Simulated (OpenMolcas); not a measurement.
**GaHCl2O (SMILES [OH][Ga]([Cl])[Cl]) at 6 levels**

Aim: a comparison of 6 runs (HF/STO-3G, HF/3-21G, B3LYP/6-31G*, BLYP/def2-SVP, PBE/def2-SVP, TPSS/def2-SVP) of GaHCl2O. 

The results are computed with OpenMolcas 26.06.

1 further run of the same task is left out (set aside as unsound or not needed).

### 1 The molecule

GaHCl2O: 5 atoms, total charge 0, spin state singlet. SMILES: `[OH][Ga]([Cl])[Cl]`. The O1–H5 distance was set to 1.442 Å, away from the relaxed value. At this shape a bond of the SMILES string is far longer than usual.

Bond lengths: O1–Ga2 1.765 Å, Ga2–Cl3 2.109 Å, Ga2–Cl4 2.123 Å. Angles: O1–Ga2–Cl3 118.8°, O1–Ga2–Cl4 120.6°, Cl3–Ga2–Cl4 120.6°. A long bond or contact: O1–H5 1.442 Å.

### 2 The energy at HF/STO-3G (run 1)

Contents of test.inp:

```
* Cl2GaHO Hartree-Fock

&GATEWAY
  BasLib
  $CurrDir
  Coord
  5
  angstrom
  O        0.589329       1.113215       0.491835
  Ga       0.453329      -0.635885       0.302735
  Cl       1.834829      -1.876285       1.303635
  Cl      -1.073071      -1.477685      -0.909865
  H       -0.415200       1.837400      -0.246000
  Basis
  STO-3G
  Group
  NoSym

&SEWARD

&SCF
  Thresholds
  1e-10 1e-07 1e-07 1e-05
  PrOrbitals
  1 2
```

The basis set STO-3G is read from a file made from the Basis Set Exchange's data (not shown).

Started as:

```sh
export MOLCAS_MEM=1860
pymolcas test.inp > test.log
```

Standard output:

```text
--- Start Module: gateway ---
[...]
--- Stop Module: gateway /rc=_RC_ALL_IS_WELL_ ---
--- Start Module: seward ---
[...]
      Basis functions           42
--- Stop Module: seward /rc=_RC_ALL_IS_WELL_ ---
[...]
--- Start Module: scf ---
[...]
       Convergence after  15 Iterations
[...]
::    Total SCF energy                              -2884.5043273930
[...]
      Total spin, S                                     0.0000000000
[...]
      Total electronic charge=   74.000000
      Total            charge=   -0.000000
[...]
      Dipole Moment (debye):
      Origin of the operator (angstrom)=    0.4292   -0.9075    0.2711
                   X= -5.4581E-01               Y=  2.2041E+00               Z= -3.1409E-01           Total=  2.2922E+00
      Quadrupole Moment (debye*angstrom):
[...]
--- Stop Module: scf /rc=_RC_ALL_IS_WELL_ ---
[...]
```

Wall time 2.9 s (1 thread of Intel Xeon Platinum 8259CL at 2.50GHz (Skylake/Cascade Lake), shared host); peak memory 0.38 GiB.

### 3 The energy at HF/3-21G (run 2)

Contents of input.xyz:

```xyz
5

O      0.589329     1.113215     0.491835
Ga     0.453329    -0.635885     0.302735
Cl     1.834829    -1.876285     1.303635
Cl    -1.073071    -1.477685    -0.909865
H     -0.415200     1.837400    -0.246000
```

Contents of calc.inp:

```
* Cl2GaHO Hartree-Fock
&GATEWAY
BASLIB
$CurrDir
COORD
input.xyz
BASIS
3-21G
GROUP
NoSym
&SEWARD
&SCF
THRESHOLDS
1e-10 1e-07 1e-07 1e-05
PRORBITALS
0
```

The basis set 3-21G is read from a file made from the Basis Set Exchange's data (not shown).

Started as:

```sh
export MOLCAS_MEM=1860
pymolcas calc.inp > calc.log
```

Standard output:

```text
--- Start Module: gateway ---
[...]
--- Stop Module: gateway /rc=_RC_ALL_IS_WELL_ ---
--- Start Module: seward ---
[...]
      Basis functions           59
--- Stop Module: seward /rc=_RC_ALL_IS_WELL_ ---
[...]
--- Start Module: scf ---
[...]
       Convergence after  14 Iterations
[...]
::    Total SCF energy                              -2903.5434976381
[...]
      Total spin, S                                     0.0000000000
[...]
      Total electronic charge=   74.000000
      Total            charge=   -0.000000
[...]
      Dipole Moment (debye):
      Origin of the operator (angstrom)=    0.4292   -0.9075    0.2711
                   X= -1.2558E+00               Y=  2.0612E+00               Z= -8.6756E-01           Total=  2.5648E+00
      Quadrupole Moment (debye*angstrom):
[...]
--- Stop Module: scf /rc=_RC_ALL_IS_WELL_ ---
[...]
```

Wall time 4.5 s (1 thread of Intel Xeon Platinum 8259CL at 2.50GHz (Skylake/Cascade Lake), shared host); peak memory 0.39 GiB.

Runs 3 to 5 aren't shown in full; the table further down has their settings and results.

### 4 A single-point energy at TPSS/def2-SVP (run 6)

Contents of test.input:

```
&GATEWAY
  BASLIB
  $CurrDir
  COORD
  5
  angstrom
  O        0.589329       1.113215       0.491835
  Ga       0.453329      -0.635885       0.302735
  Cl       1.834829      -1.876285       1.303635
  Cl      -1.073071      -1.477685      -0.909865
  H       -0.415200       1.837400      -0.246000
  BASIS
  def2-SVP
  GROUP
  NoSym

&SEWARD
  GRIDINPUT
  Grid=UltraFine
  End of Grid

&SCF
  KSDFT
  2
  1.0 MGGA_X_TPSS
  1.0 MGGA_C_TPSS
  THRESHOLDS
  1e-10 1e-07 1e-07 1e-05
  PRORBITALS
  1 2
```

The basis set def2-SVP is read from a file made from the Basis Set Exchange's data (not shown).

Started as:

```sh
export MOLCAS_MEM=1860
pymolcas test.input > test.log
```

Standard output:

```text
--- Start Module: gateway ---
[...]
--- Stop Module: gateway /rc=_RC_ALL_IS_WELL_ ---
--- Start Module: seward ---
[...]
      Basis functions           87
--- Stop Module: seward /rc=_RC_ALL_IS_WELL_ ---
[...]
--- Start Module: scf ---
[...]
       Convergence after  18 Iterations
[...]
::    Total KS-DFT energy                           -2920.5896070166
[...]
      Total spin, S                                     0.0000000000
[...]
      Total electronic charge=   74.000000
      Total            charge=   -0.000000
[...]
      Dipole Moment (debye):
      Origin of the operator (angstrom)=    0.4292   -0.9075    0.2711
                   X= -1.0563E+00               Y=  1.3912E+00               Z= -7.4606E-01           Total=  1.8994E+00
      Quadrupole Moment (debye*angstrom):
[...]
--- Stop Module: scf /rc=_RC_ALL_IS_WELL_ ---
[...]
```

Run time: 32 s. Hardware: 1 thread of Intel Xeon Platinum 8259CL at 2.50GHz (Skylake/Cascade Lake), shared host; peak memory 0.48 GiB.

### 5 Overview of the runs

```tsv
run	level	integration grid	energy (Eh)	dipole moment (D)	HOMO energy (eV)	LUMO energy (eV)	wall time
1	HF/STO-3G	–	-2884.504327	2.29	-9.53	4.45	2.9 s
2	HF/3-21G	–	-2903.543498	2.56	-12.90	1.01	4.5 s
3	B3LYP/6-31G* (spherical functions)	UltraFine	-2920.883124	1.94	-8.88	-2.91	23 s
4	BLYP/def2-SVP	UltraFine	-2920.591998	1.77	-7.19	-3.44	24 s
5	PBE/def2-SVP	UltraFine	-2919.797879	1.89	-7.36	-3.52	23 s
6	TPSS/def2-SVP	UltraFine	-2920.589607	1.90	-7.55	-3.40	32 s
```

### 6 What came out

```
            quantity           value
 run 6: total energy  -2920.58961 Eh
run 6: dipole moment          1.90 D
  run 6: HOMO energy        -7.55 eV
  run 6: LUMO energy        -3.40 eV
run 6: HOMO–LUMO gap         4.15 eV
```

The dipole moment (its size) runs from 1.77 D (BLYP/def2-SVP) to 2.56 D (HF/3-21G). The two ends differ in method and basis. The HOMO–LUMO gap runs from 3.75 eV (BLYP/def2-SVP) to 13.97 eV (HF/STO-3G). Totals of different functionals can't be ranked against each other. In run 1 the basis is minimal, so the values are rough. All runs together took 1.8 min, the longest 32 s.
